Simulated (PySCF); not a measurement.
# Sr: excitation energies in def2-QZVPPD with ECP28, part 3 of 4

Each state of strontium is computed at each level; their differences give the excitation energy. How far do the methods differ?

PySCF 2.14.0; def2-QZVPPD with ECP28, scalar relativity through the core potential. The scripts are equivalent inputs of a driver's runs. The steps go on from the part before.

## Step 6: Sr [Kr] 5p2

Level: UHF.

input.py reads:

```python
from pyscf import gto, scf, dft, mp, cc
import basis_set_exchange as bse
txt = bse.get_basis("def2-QZVPPD", elements=["Sr"], fmt="nwchem", header=False)
cut = txt.index("\nECP")
mol = gto.M(atom="Sr 0 0 0", charge=0, spin=2, symmetry="D2h",
            basis=gto.basis.parse(txt[:cut]),
            ecp={"Sr": gto.basis.parse_ecp(txt[cut:])})
mf = scf.UHF(mol)
mf.irrep_nelec = {'Ag': (1, 1), 'B1u': (2, 1), 'B2u': (2, 1), 'B3u': (1, 1)}
mf.kernel()
```

Output:

```text
damping factor = 0
level_shift factor = 0
DIIS = <class 'pyscf.scf.diis.CDIIS'>
diis_start_cycle = 1
diis_space = 10
diis_damp = 0
SCF conv_tol = 1e-09
SCF conv_tol_grad = None
number electrons alpha = 6  beta = 4
cycle= 1 E= -30.2046006405762  delta_E= -8.78e-05  |g|= 0.00179  |ddm|= 0.00598
cycle= 2 E= -30.204602384093  delta_E= -1.74e-06  |g|= 0.000402  |ddm|= 0.00128
cycle= 3 E= -30.204602511057  delta_E= -1.27e-07  |g|= 6.34e-05  |ddm|= 0.00062
cycle= 4 E= -30.2046025162551  delta_E= -5.2e-09  |g|= 5.62e-06  |ddm|= 0.000229
cycle= 5 E= -30.2046025163395  delta_E= -8.44e-11  |g|= 9.5e-07  |ddm|= 4.5e-05
converged SCF energy = -30.2046025163395  <S^2> = 2.0000379  2S+1 = 3.0000252
```

CPU time 0.34 s on a shared host, the integrals not counted.

Orbital energies by shell (radii are means over both spins):

```csv
shell,electrons,mean orbital energy (eV),spread (eV),rms radius (bohr)
4s α,1,-55.783,0,1.46
4s β,1,-55.598,0,1.46
4p α,3,-32.453,0.017,1.67
4p β,3,-32.288,0.213,1.67
5p α,2,-3.735,0,6.06
```

⟨S²⟩ = 2.000, ⟨L²⟩ = 2.00.

Energies and moments cover only the electrons outside the core potential.

Level: LDA.

Changes to input.py:

```diff
@@ -7,3 +7,3 @@
             ecp={"Sr": gto.basis.parse_ecp(txt[cut:])})
-mf = scf.UHF(mol)
+mf = dft.UKS(mol, xc="LDA,VWN")
 mf.irrep_nelec = {'Ag': (1, 1), 'B1u': (2, 1), 'B2u': (2, 1), 'B3u': (1, 1)}
```

Output:

```text
damping factor = 0
level_shift factor = 0
DIIS = <class 'pyscf.scf.diis.CDIIS'>
diis_start_cycle = 1
diis_space = 10
diis_damp = 0
SCF conv_tol = 1e-09
SCF conv_tol_grad = None
number electrons alpha = 6  beta = 4
XC functionals = LDA,VWN
    P. A. M. Dirac.,  Math. Proc. Cambridge Philos. Soc. 26, 376 (1930)
    F. Bloch.,  Z. Phys. 57, 545 (1929)
    S. H. Vosko, L. Wilk, and M. Nusair.,  Can. J. Phys. 58, 1200 (1980)
cycle= 1 E= -30.414652339034  delta_E= -0.00403  |g|= 0.00561  |ddm|= 0.317
cycle= 2 E= -30.4147011783407  delta_E= -4.88e-05  |g|= 0.00238  |ddm|= 0.0455
cycle= 3 E= -30.4147059457  delta_E= -4.77e-06  |g|= 0.000375  |ddm|= 0.00801
cycle= 4 E= -30.4147060011167  delta_E= -5.54e-08  |g|= 9.12e-06  |ddm|= 0.000536
cycle= 5 E= -30.4147060012438  delta_E= -1.27e-10  |g|= 1.25e-06  |ddm|= 6.08e-05
converged SCF energy = -30.4147060012438  <S^2> = 2.0000432  2S+1 = 3.0000288
```

It used 0.31 s of CPU time after the integrals (shared host).

Level: PBE.

Changes to input.py:

```diff
@@ -7,3 +7,3 @@
             ecp={"Sr": gto.basis.parse_ecp(txt[cut:])})
-mf = dft.UKS(mol, xc="LDA,VWN")
+mf = dft.UKS(mol, xc="PBE")
 mf.irrep_nelec = {'Ag': (1, 1), 'B1u': (2, 1), 'B2u': (2, 1), 'B3u': (1, 1)}
```

Output:

```text
damping factor = 0
level_shift factor = 0
DIIS = <class 'pyscf.scf.diis.CDIIS'>
diis_start_cycle = 1
diis_space = 10
diis_damp = 0
SCF conv_tol = 1e-09
SCF conv_tol_grad = None
number electrons alpha = 6  beta = 4
XC functionals = PBE
    J. P. Perdew, K. Burke, and M. Ernzerhof.,  Phys. Rev. Lett. 77, 3865 (1996)
    J. P. Perdew, K. Burke, and M. Ernzerhof.,  Phys. Rev. Lett. 78, 1396 (1997)
    J. P. Perdew, K. Burke, and M. Ernzerhof.,  Phys. Rev. Lett. 77, 3865 (1996)
    J. P. Perdew, K. Burke, and M. Ernzerhof.,  Phys. Rev. Lett. 78, 1396 (1997)
cycle= 1 E= -30.5313778519737  delta_E= -0.00366  |g|= 0.0136  |ddm|= 0.354
cycle= 2 E= -30.5314798493267  delta_E= -0.000102  |g|= 0.00574  |ddm|= 0.0353
cycle= 3 E= -30.5314973971198  delta_E= -1.75e-05  |g|= 0.000188  |ddm|= 0.0106
cycle= 4 E= -30.5314974844409  delta_E= -8.73e-08  |g|= 3.34e-05  |ddm|= 0.000635
cycle= 5 E= -30.5314974869079  delta_E= -2.47e-09  |g|= 4.59e-06  |ddm|= 0.000132
cycle= 6 E= -30.5314974869301  delta_E= -2.22e-11  |g|= 3.32e-07  |ddm|= 1.6e-05
converged SCF energy = -30.5314974869301  <S^2> = 2.0000093  2S+1 = 3.0000062
```

It used 0.63 s of CPU time after the integrals (shared host).

Level: PBE0.

Changes to input.py:

```diff
@@ -7,3 +7,3 @@
             ecp={"Sr": gto.basis.parse_ecp(txt[cut:])})
-mf = dft.UKS(mol, xc="PBE")
+mf = dft.UKS(mol, xc="PBE0")
 mf.irrep_nelec = {'Ag': (1, 1), 'B1u': (2, 1), 'B2u': (2, 1), 'B3u': (1, 1)}
```

Output:

```text
damping factor = 0
level_shift factor = 0
DIIS = <class 'pyscf.scf.diis.CDIIS'>
diis_start_cycle = 1
diis_space = 10
diis_damp = 0
SCF conv_tol = 1e-09
SCF conv_tol_grad = None
number electrons alpha = 6  beta = 4
XC functionals = PBE0
    C. Adamo and V. Barone.,  J. Chem. Phys. 110, 6158 (1999)
    M. Ernzerhof and G. E. Scuseria.,  J. Chem. Phys. 110, 5029 (1999)
cycle= 1 E= -30.5237398621019  delta_E= -0.00225  |g|= 0.00867  |ddm|= 0.235
cycle= 2 E= -30.5238205307893  delta_E= -8.07e-05  |g|= 0.00216  |ddm|= 0.0425
cycle= 3 E= -30.5238244364813  delta_E= -3.91e-06  |g|= 0.000342  |ddm|= 0.00812
cycle= 4 E= -30.5238247092772  delta_E= -2.73e-07  |g|= 2e-05  |ddm|= 0.00313
cycle= 5 E= -30.5238247102115  delta_E= -9.34e-10  |g|= 3.73e-06  |ddm|= 6.19e-05
converged SCF energy = -30.5238247102115  <S^2> = 2.0000122  2S+1 = 3.0000081
```

It used 0.61 s of CPU time after the integrals (shared host).

Level: r2SCAN.

Changes to input.py:

```diff
@@ -7,3 +7,3 @@
             ecp={"Sr": gto.basis.parse_ecp(txt[cut:])})
-mf = dft.UKS(mol, xc="PBE0")
+mf = dft.UKS(mol, xc="R2SCAN")
 mf.irrep_nelec = {'Ag': (1, 1), 'B1u': (2, 1), 'B2u': (2, 1), 'B3u': (1, 1)}
```

Output:

```text
damping factor = 0
level_shift factor = 0
DIIS = <class 'pyscf.scf.diis.CDIIS'>
diis_start_cycle = 1
diis_space = 10
diis_damp = 0
SCF conv_tol = 1e-09
SCF conv_tol_grad = None
number electrons alpha = 6  beta = 4
XC functionals = R2SCAN
    J. W. Furness, A. D. Kaplan, J. Ning, J. P. Perdew, and J. Sun.,  J. Phys. Chem. Lett. 11, 8208-8215 (2020)
    J. W. Furness, A. D. Kaplan, J. Ning, J. P. Perdew, and J. Sun.,  J. Phys. Chem. Lett. 11, 9248-9248 (2020)
    J. W. Furness, A. D. Kaplan, J. Ning, J. P. Perdew, and J. Sun.,  J. Phys. Chem. Lett. 11, 8208-8215 (2020)
    J. W. Furness, A. D. Kaplan, J. Ning, J. P. Perdew, and J. Sun.,  J. Phys. Chem. Lett. 11, 9248-9248 (2020)
cycle= 1 E= -30.5451711145332  delta_E= -0.00243  |g|= 0.012  |ddm|= 0.282
cycle= 2 E= -30.5452525686827  delta_E= -8.15e-05  |g|= 0.00354  |ddm|= 0.0237
cycle= 3 E= -30.5452589684196  delta_E= -6.4e-06  |g|= 0.000386  |ddm|= 0.00688
cycle= 4 E= -30.5452592149519  delta_E= -2.47e-07  |g|= 4.02e-05  |ddm|= 0.00161
cycle= 5 E= -30.5452592171676  delta_E= -2.22e-09  |g|= 3.81e-06  |ddm|= 0.000127
cycle= 6 E= -30.5452592171801  delta_E= -1.25e-11  |g|= 4.53e-07  |ddm|= 1.56e-05
converged SCF energy = -30.5452592171801  <S^2> = 2.0001125  2S+1 = 3.000075
```

CPU time 1.2 s on a shared host, the integrals not counted.

Level: CAM-B3LYP.

Changes to input.py:

```diff
@@ -7,3 +7,3 @@
             ecp={"Sr": gto.basis.parse_ecp(txt[cut:])})
-mf = dft.UKS(mol, xc="R2SCAN")
+mf = dft.UKS(mol, xc="CAMB3LYP")
 mf.irrep_nelec = {'Ag': (1, 1), 'B1u': (2, 1), 'B2u': (2, 1), 'B3u': (1, 1)}
```

Output:

```text
damping factor = 0
level_shift factor = 0
DIIS = <class 'pyscf.scf.diis.CDIIS'>
diis_start_cycle = 1
diis_space = 10
diis_damp = 0
SCF conv_tol = 1e-09
SCF conv_tol_grad = None
number electrons alpha = 6  beta = 4
XC functionals = CAMB3LYP
    T. Yanai, D. P. Tew, and N. C. Handy.,  Chem. Phys. Lett. 393, 51 (2004)
cycle= 1 E= -30.4842097001243  delta_E= -0.00252  |g|= 0.00776  |ddm|= 0.177
cycle= 2 E= -30.4843431532214  delta_E= -0.000133  |g|= 0.00174  |ddm|= 0.043
cycle= 3 E= -30.4843540248993  delta_E= -1.09e-05  |g|= 0.000455  |ddm|= 0.016
cycle= 4 E= -30.4843546730178  delta_E= -6.48e-07  |g|= 6.04e-05  |ddm|= 0.00467
cycle= 5 E= -30.4843546898988  delta_E= -1.69e-08  |g|= 4.08e-06  |ddm|= 0.000988
cycle= 6 E= -30.4843546899544  delta_E= -5.56e-11  |g|= 4e-07  |ddm|= 5.82e-05
converged SCF energy = -30.4843546899544  <S^2> = 2.000043  2S+1 = 3.0000286
```

CPU time 0.93 s on a shared host, the integrals not counted.

Level: TPSSh.

Changes to input.py:

```diff
@@ -7,3 +7,3 @@
             ecp={"Sr": gto.basis.parse_ecp(txt[cut:])})
-mf = dft.UKS(mol, xc="CAMB3LYP")
+mf = dft.UKS(mol, xc="TPSSH")
 mf.irrep_nelec = {'Ag': (1, 1), 'B1u': (2, 1), 'B2u': (2, 1), 'B3u': (1, 1)}
```

Output:

```text
damping factor = 0
level_shift factor = 0
DIIS = <class 'pyscf.scf.diis.CDIIS'>
diis_start_cycle = 1
diis_space = 10
diis_damp = 0
SCF conv_tol = 1e-09
SCF conv_tol_grad = None
number electrons alpha = 6  beta = 4
XC functionals = TPSSH
    V. N. Staroverov, G. E. Scuseria, J. Tao, and J. P. Perdew.,  J. Chem. Phys. 119, 12129 (2003)
cycle= 1 E= -30.5285642357406  delta_E= -0.00263  |g|= 0.0105  |ddm|= 0.291
cycle= 2 E= -30.5286460022558  delta_E= -8.18e-05  |g|= 0.00303  |ddm|= 0.0398
cycle= 3 E= -30.5286511813097  delta_E= -5.18e-06  |g|= 0.000311  |ddm|= 0.00694
cycle= 4 E= -30.5286513583055  delta_E= -1.77e-07  |g|= 2.6e-05  |ddm|= 0.00176
cycle= 5 E= -30.5286513599821  delta_E= -1.68e-09  |g|= 5.41e-06  |ddm|= 0.000148
cycle= 6 E= -30.528651360044  delta_E= -6.18e-11  |g|= 2.63e-07  |ddm|= 3.44e-05
converged SCF energy = -30.528651360044  <S^2> = 2.0000268  2S+1 = 3.0000178
```

CPU time 1.4 s on a shared host, the integrals not counted.

Level: PW91.

Changes to input.py:

```diff
@@ -7,3 +7,3 @@
             ecp={"Sr": gto.basis.parse_ecp(txt[cut:])})
-mf = dft.UKS(mol, xc="TPSSH")
+mf = dft.UKS(mol, xc="PW91,PW91")
 mf.irrep_nelec = {'Ag': (1, 1), 'B1u': (2, 1), 'B2u': (2, 1), 'B3u': (1, 1)}
```

Output:

```text
damping factor = 0
level_shift factor = 0
DIIS = <class 'pyscf.scf.diis.CDIIS'>
diis_start_cycle = 1
diis_space = 10
diis_damp = 0
SCF conv_tol = 1e-09
SCF conv_tol_grad = None
number electrons alpha = 6  beta = 4
XC functionals = PW91,PW91
    J. P. Perdew. In P. Ziesche and H. Eschrig, editors, Proceedings of the 75. WE-Heraeus-Seminar and 21st Annual International Symposium on Electronic Structure of Solids, 11. Berlin, 1991. Akademie Verlag.
    J. P. Perdew, J. A. Chevary, S. H. Vosko, K. A. Jackson, M. R. Pederson, D. J. Singh, and C. Fiolhais.,  Phys. Rev. B 46, 6671 (1992)
    J. P. Perdew, J. A. Chevary, S. H. Vosko, K. A. Jackson, M. R. Pederson, D. J. Singh, and C. Fiolhais.,  Phys. Rev. B 48, 4978 (1993)
    J. P. Perdew. In P. Ziesche and H. Eschrig, editors, Proceedings of the 75. WE-Heraeus-Seminar and 21st Annual International Symposium on Electronic Structure of Solids, 11. Berlin, 1991. Akademie Verlag.
    J. P. Perdew, J. A. Chevary, S. H. Vosko, K. A. Jackson, M. R. Pederson, D. J. Singh, and C. Fiolhais.,  Phys. Rev. B 46, 6671 (1992)
    J. P. Perdew, J. A. Chevary, S. H. Vosko, K. A. Jackson, M. R. Pederson, D. J. Singh, and C. Fiolhais.,  Phys. Rev. B 48, 4978 (1993)
cycle= 1 E= -30.5500980998606  delta_E= -0.00391  |g|= 0.0143  |ddm|= 0.363
cycle= 2 E= -30.5502088257082  delta_E= -0.000111  |g|= 0.00613  |ddm|= 0.038
cycle= 3 E= -30.5502291775404  delta_E= -2.04e-05  |g|= 0.000186  |ddm|= 0.0115
cycle= 4 E= -30.5502292656166  delta_E= -8.81e-08  |g|= 3.2e-05  |ddm|= 0.000628
cycle= 5 E= -30.5502292680155  delta_E= -2.4e-09  |g|= 4.26e-06  |ddm|= 0.000127
cycle= 6 E= -30.5502292680339  delta_E= -1.84e-11  |g|= 2.91e-07  |ddm|= 1.24e-05
converged SCF energy = -30.5502292680339  <S^2> = 2.0000084  2S+1 = 3.0000056
```

It used 0.61 s of CPU time after the integrals (shared host).

Level: B2PLYP.

Changes to input.py:

```diff
@@ -7,3 +7,3 @@
             ecp={"Sr": gto.basis.parse_ecp(txt[cut:])})
-mf = dft.UKS(mol, xc="PW91,PW91")
+mf = dft.UKS(mol, xc="0.53*HF + 0.47*B88, 0.73*LYP")
 mf.irrep_nelec = {'Ag': (1, 1), 'B1u': (2, 1), 'B2u': (2, 1), 'B3u': (1, 1)}
```

Output:

```text
damping factor = 0
level_shift factor = 0
DIIS = <class 'pyscf.scf.diis.CDIIS'>
diis_start_cycle = 1
diis_space = 10
diis_damp = 0
SCF conv_tol = 1e-09
SCF conv_tol_grad = None
number electrons alpha = 6  beta = 4
XC functionals = 0.53*HF + 0.47*B88, 0.73*LYP
    A. D. Becke.,  Phys. Rev. A 38, 3098 (1988)
    C. Lee, W. Yang, and R. G. Parr.,  Phys. Rev. B 37, 785 (1988)
    B. Miehlich, A. Savin, H. Stoll, and H. Preuss.,  Chem. Phys. Lett. 157, 200 (1989)
cycle= 1 E= -30.4003241491068  delta_E= -0.00128  |g|= 0.00535  |ddm|= 0.133
cycle= 2 E= -30.400380033357  delta_E= -5.59e-05  |g|= 0.00113  |ddm|= 0.0299
cycle= 3 E= -30.4003836892779  delta_E= -3.66e-06  |g|= 0.000273  |ddm|= 0.00942
cycle= 4 E= -30.4003838791936  delta_E= -1.9e-07  |g|= 2.78e-05  |ddm|= 0.00257
cycle= 5 E= -30.400383881038  delta_E= -1.84e-09  |g|= 1.61e-06  |ddm|= 0.000291
cycle= 6 E= -30.4003838810433  delta_E= -5.3e-12  |g|= 1.96e-07  |ddm|= 1.05e-05
converged SCF energy = -30.4003838810433  <S^2> = 2.0000538  2S+1 = 3.0000359
```

It used 0.72 s of CPU time after the integrals (shared host).

Script and log cover the SCF part. The PT2 part, added by the driver, -0.00708 hartree before scaling by 0.27, brings the total to -30.402297 hartree.

## Step 7: Sr [Kr] 5p2, continued

Level: MP2 (valence).

input.py, as its differences from that of step 6:

```diff
@@ -7,4 +7,5 @@
             ecp={"Sr": gto.basis.parse_ecp(txt[cut:])})
-mf = dft.UKS(mol, xc="0.53*HF + 0.47*B88, 0.73*LYP")
+mf = scf.UHF(mol)
 mf.irrep_nelec = {'Ag': (1, 1), 'B1u': (2, 1), 'B2u': (2, 1), 'B3u': (1, 1)}
 mf.kernel()
+mp.UMP2(mf, frozen=4).kernel()
```

The driver printed no log here.

It used 0.03 s of CPU time after the integrals (shared host).

With 2 electrons correlated, the MP2 correlation energy is -0.00440 hartree (-0.00440 same spin, 0.00000 opposite spin); the SCS form gives -0.00147. Largest pairs of shells: 5p-5p -0.0044.

Level: MP2 (valence and next inner shell).

Changes to input.py:

```diff
@@ -10,2 +10,2 @@
 mf.kernel()
-mp.UMP2(mf, frozen=4).kernel()
+mp.UMP2(mf, frozen=0).kernel()
```

No log was kept for this step.

It used 0.1 s of CPU time after the integrals (shared host).

With 10 electrons correlated, the MP2 correlation energy is -0.20919 hartree (-0.05756 same spin, -0.15162 opposite spin); the SCS form gives -0.20114. Largest pairs of shells: 4p-4p -0.1425, 4s-4p -0.0380, 4p-5p -0.0156, 4s-4s -0.0080, 5p-5p -0.0044.

[end of part 3 of 4]
